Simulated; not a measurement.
# Ionisation of At: one atom, several choices of relativity

The task here is to estimate one member of a computed series from the others.

Method: Kohn-Sham, PBEsol, spin-unpolarised, spherical densities. Code: a radial shooting solver on a logarithmic mesh, Libxc functionals.

## The atom as given

* element: astatine (Z = 85)
* charge: 0
* electrons: 85
* configuration: [Hg] 6p5
* ion: At⁺, [Hg] 6p4
* choices: non-relativistic; scalar-relativistic; Dirac, 2j+1 shares; Dirac, low j first; scalar-relativistic, finite nucleus; Dirac, 2j+1 shares, finite nucleus; Dirac, c × 1.25; Dirac, c × 1.5; Dirac, c × 2

The first run:

Input:

```text
Z 85
configuration [Hg] 6p5
relativity non-relativistic
functional pbe_sol,pbe_sol
spin unpolarised
nucleus point
```

Among the steps run: non-relativistic: At.

One of the session's tables, all rows but one given; the rest of the session is left out.

It belongs to the step «non-relativistic: At». From the orbitals of this run (lengths in bohr):

```
level     <r>  outermost maximum (interpolated)  90 % within  nodes
   4p       ?                                 ?            ?      ?
   4d  0.4094                             0.372        0.606      1
   4f  0.4095                             0.323        0.641      0
   5s  0.8804                             0.821         1.25      4
   5p  0.9340                             0.856         1.34      3
   5d   1.106                             0.960         1.64      2
   6s   2.207                              1.93         3.20      5
   6p   2.682                              2.24         3.99      4
```

Q: Estimate the row for 4p from the others.

As computed: <r>: 0.4082; outermost maximum (interpolated): 0.382; 90 % within: 0.589; nodes: 2. In the column «<r>» it is the lowest.

Limits of these values: Spin polarisation and multiplet splitting of open shells are left out at every level.

Time and hardware: 18 timed runs behind this needed 0.11 to 0.19 s of wall time each (median 0.17 s), on one thread (processor not recorded).
